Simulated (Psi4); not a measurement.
# WO3 (SMILES [O]=[W](=[O])=[O]) at B2PLYP/def2-SVPD (core potential, density fitting for correlation)

What is the energy change on altering one bond length of WO3 at B2PLYP/def2-SVPD (core potential, density fitting for correlation)? 

The calculation is run with Psi4 1.11.

4 further runs of the same task are left out: 4 that didn't finish.

**1. The structure to begin with**

The species is WO3 (4 atoms), meant as a singlet with charge 0. As SMILES, `[O]=[W](=[O])=[O]`. Geometry: a GFN2-xTB relaxation, a rough one for these elements and not checked as a minimum.

Bond lengths: W1–O2 1.735 Å, W1–O3 1.734 Å, W1–O4 1.734 Å. Angles: O2–W1–O3 116.3°, O2–W1–O4 116.3°, O3–W1–O4 116.3°.

**2. A single-point energy at B2PLYP/def2-SVPD (core potential, density fitting for correlation)**

Input file input.json:

```json
{
 "schema_name": "qcschema_input",
 "schema_version": 1,
 "molecule": {
  "schema_name": "qcschema_molecule",
  "schema_version": 2,
  "symbols": ["W", "O", "O", "O"],
  "geometry": [-0.00432747, 0.00315584, 0.47825189, 3.21574695, -0.05389499, -0.13369812, -1.55977994, 2.8089834, -0.19212846, -1.65163953, -2.75822535, -0.15244421],
  "molecular_charge": 0,
  "molecular_multiplicity": 1,
  "fix_symmetry": "c1"
 },
 "driver": "energy",
 "model": {
  "method": "b2plyp",
  "basis": "def2-SVPD"
 },
 "keywords": {
  "puream": true,
  "e_convergence": 1e-09,
  "d_convergence": 1e-08,
  "scf_type": "pk",
  "dft_radial_points": 99,
  "dft_spherical_points": 590,
  "num_frozen_docc": 3
 }
}
```

On the command line:

```
$ psi4 --qcschema input.json -n 1 --memory 1600MB
```

stdout, cut to the lines that bear on the results:

```text
[...]
    !!!  WARNING: ECP capability is in beta. Please check occupations closely.  !!!
[...]
  Running in c1 symmetry.
[...]
  Nuclear repulsion =  137.000747606228515
[...]
  Multiplicity = 1
[...]
  Nalpha       = 19
  Nbeta        = 19
[...]
    Number of basis functions: 104
[...]
   @RKS iter   1:  -290.94459901740260   -3.61200e-01   1.46867e-02 ADIIS/DIIS
[...]
   @RKS iter  15:  -291.99349821687650   -6.00835e-11   8.29563e-09 DIIS
[...]
    Orbital Energies [Eh]
    ---------------------
    Doubly Occupied:
       1A    -19.773980     2A    -19.773924     3A    -19.773863
       4A     -3.321809     5A     -1.909507     6A     -1.909400
       7A     -1.901317     8A     -1.089128     9A     -1.049250
      10A     -1.049175    11A     -0.530470    12A     -0.530433
      13A     -0.498044    14A     -0.488546    15A     -0.488334
      16A     -0.413333    17A     -0.406917    18A     -0.403184
      19A     -0.403182
[...]
  @RKS Final Energy:  -291.99349821687650
   => Energetics <=
    Nuclear Repulsion Energy =            137.0007476062285150
    One-Electron Energy =                -695.1403380043955167
    Two-Electron Energy =                 282.0915302691402644
    DFT Exchange-Correlation Energy =     -15.9454380878497499
    Empirical Dispersion Energy =           0.0000000000000000
    VV10 Nonlocal Energy =                  0.0000000000000000
    Total Energy =                       -291.9934982168765032
[...]
 Multipole Moments:
 ------------------------------------------------------------------------------------
     Multipole            Electronic (a.u.)      Nuclear  (a.u.)        Total (a.u.)
 ------------------------------------------------------------------------------------
 L = 1.  Multiply by 2.5417464519 to convert [e a0] to [Debye]
 Dipole X            :         -0.1073469            0.0931171           -0.0142298
 Dipole Y            :          0.0776807           -0.0678046            0.0098761
 Dipole Z            :         11.8180007          -10.2909665            1.5270342
 Magnitude           :                                                    1.5271324
[...]
```

The result, in JSON:

```text
{
 "driver": "energy",
 "model": {
  "method": "b2plyp",
  "basis": "def2-SVPD"
 },
 "success": true,
 "return_result": -292.34464370588086,
 "properties": {
  "calcinfo_nbasis": 104,
  "calcinfo_nmo": 104,
  "calcinfo_nalpha": 19,
  "calcinfo_nbeta": 19,
  "calcinfo_natom": 4,
  "nuclear_repulsion_energy": 137.00074760622851,
  "return_energy": -292.34464370588086,
  "scf_one_electron_energy": -695.1403380043955,
  "scf_two_electron_energy": 282.09153026914026,
  "scf_xc_energy": -15.94543808784975,
  "scf_dipole_moment": [-0.014229790513671237, 0.00987608919143046, 1.5270342124698395],
  "scf_total_energy": -291.9934982168765,
  "scf_iterations": 15
 }
}
```

Wall time 41 s (1 thread of AMD EPYC, shared host); peak memory 0.63 GiB.

**3. The distorted shape, same level**

Input file o3w.xyz:

```xyz
4
O3W
W     -0.257925     0.006199     0.301661
O      1.701700    -0.028520    -0.070750
O     -1.081035     1.490979    -0.053089
O     -1.129645    -1.455061    -0.032089
```

Input file calc.py:

```python
import psi4

psi4.set_memory(1600000000)
psi4.set_num_threads(1)
psi4.set_output_file('psi4.out', False)

with open('o3w.xyz') as f:
    atoms = ''.join(f.readlines()[2:])
mol = psi4.geometry('0 1\n' + atoms + 'symmetry c1')

psi4.set_options({
    'basis': 'def2-SVPD',
    'puream': True,
    'e_convergence': 1e-09,
    'd_convergence': 1e-08,
    'scf_type': 'pk',
    'dft_radial_points': 99,
    'dft_spherical_points': 590,
    'num_frozen_docc': 3,
})

result, w = psi4.energy("b2plyp", return_wfn=True)
print('E =', round(result, 9))
for k, v in sorted(psi4.core.scalar_variables().items()):
    print(f'{k:45s} {v:18.10f}')
```

On the command line:

```
$ python calc.py
```

psi4.out, cut to the lines that bear on the results:

```text
[...]
    !!!  WARNING: ECP capability is in beta. Please check occupations closely.  !!!
[...]
  Running in c1 symmetry.
[...]
  Nuclear repulsion =  130.919463281810721
[...]
  Multiplicity = 1
[...]
  Nalpha       = 19
  Nbeta        = 19
[...]
    Number of basis functions: 104
[...]
   @RKS iter   1:  -290.73868425712089   -3.15440e-01   1.52142e-02 DIIS/ADIIS
[...]
   @RKS iter  18:  -291.94524632622677   -8.81073e-12   8.68285e-09 DIIS
[...]
    Orbital Energies [Eh]
    ---------------------
    Doubly Occupied:
       1A    -19.799592     2A    -19.799529     3A    -19.768522
       4A     -3.340365     5A     -1.929449     6A     -1.919757
       7A     -1.906746     8A     -1.098137     9A     -1.069618
      10A     -1.014525    11A     -0.539171    12A     -0.527682
      13A     -0.502866    14A     -0.489880    15A     -0.472216
      16A     -0.425324    17A     -0.407917    18A     -0.380051
      19A     -0.375684
[...]
  @RKS Final Energy:  -291.94524632622677
   => Energetics <=
    Nuclear Repulsion Energy =            130.9194632818107209
    One-Electron Energy =                -682.8207632340554483
    Two-Electron Energy =                 275.8334314748560701
    DFT Exchange-Correlation Energy =     -15.8773778488381243
    Empirical Dispersion Energy =           0.0000000000000000
    VV10 Nonlocal Energy =                  0.0000000000000000
    Total Energy =                       -291.9452463262267656
[...]
 Multipole Moments:
 ------------------------------------------------------------------------------------
     Multipole            Electronic (a.u.)      Nuclear  (a.u.)        Total (a.u.)
 ------------------------------------------------------------------------------------
 L = 1.  Multiply by 2.5417464519 to convert [e a0] to [Debye]
 Dipole X            :         -3.2975059            2.6918065           -0.6056995
 Dipole Y            :          0.1336773           -0.1138448            0.0198325
 Dipole Z            :         12.3424987          -10.7848226            1.5576761
 Magnitude           :                                                    1.6714125
[...]
```

On the terminal:

```text
E = -292.316003321
B2PLYP DOUBLE-HYBRID CORRECTION ENERGY             -0.3707569948
B2PLYP TOTAL ENERGY                              -292.3160033210
CURRENT ENERGY                                   -292.3160033210
CURRENT REFERENCE ENERGY                         -291.9452463262
DD SOLVATION ENERGY                                 0.0000000000
DFT FUNCTIONAL TOTAL ENERGY                      -291.9452463262
DFT TOTAL ENERGY                                 -292.3160033210
DFT VV10 ENERGY                                     0.0000000000
DFT XC ENERGY                                     -15.8773778488
DOUBLE-HYBRID CORRECTION ENERGY                    -0.3707569948
GRID ELECTRONS ALPHA                               19.0000002874
GRID ELECTRONS BETA                                19.0000002874
GRID ELECTRONS TOTAL                               38.0000005749
NUCLEAR REPULSION ENERGY                          130.9194632818
ONE-ELECTRON ENERGY                              -682.8207632341
PCM POLARIZATION ENERGY                             0.0000000000
PE ENERGY                                           0.0000000000
SCF ITERATION ENERGY                             -291.9452463262
SCF ITERATIONS                                     18.0000000000
SCF TOTAL ENERGY                                 -291.9452463262
TWO-ELECTRON ENERGY                               275.8334314749
XC GRID RADIAL POINTS                              99.0000000000
XC GRID SPHERICAL POINTS                          590.0000000000
XC GRID TOTAL POINTS                           226449.0000000000
```

It took 45 s on 1 thread of AMD EPYC, shared host; peak memory 0.63 GiB.

**4. What came out**

At B2PLYP/def2-SVPD (core potential, density fitting for correlation), 3 core orbitals frozen:

| quantity | value |
| --- | --- |
| first shape: total energy | -292.34464 Eh |
| first shape: HOMO energy (SCF part's orbitals) | -10.97 eV |
| first shape: LUMO energy (SCF part's orbitals) | -4.69 eV |
| first shape: HOMO–LUMO gap (SCF part's orbitals) | 6.28 eV |
| distorted shape: total energy | -292.31600 Eh |
| distorted shape: HOMO energy (SCF part's orbitals) | -10.22 eV |
| distorted shape: LUMO energy (SCF part's orbitals) | -4.98 eV |
| distorted shape: HOMO–LUMO gap (SCF part's orbitals) | 5.24 eV |
| energy change with the W1–O2 bond stretched from 1.735 to 1.995 Å | 0.779 eV |

What this shows: With the W1–O2 bond stretched from 1.735 to 1.995 Å the energy rises by 0.78 eV (75.2 kJ/mol). The first shape isn't relaxed at this level, so the change isn't measured from a minimum.
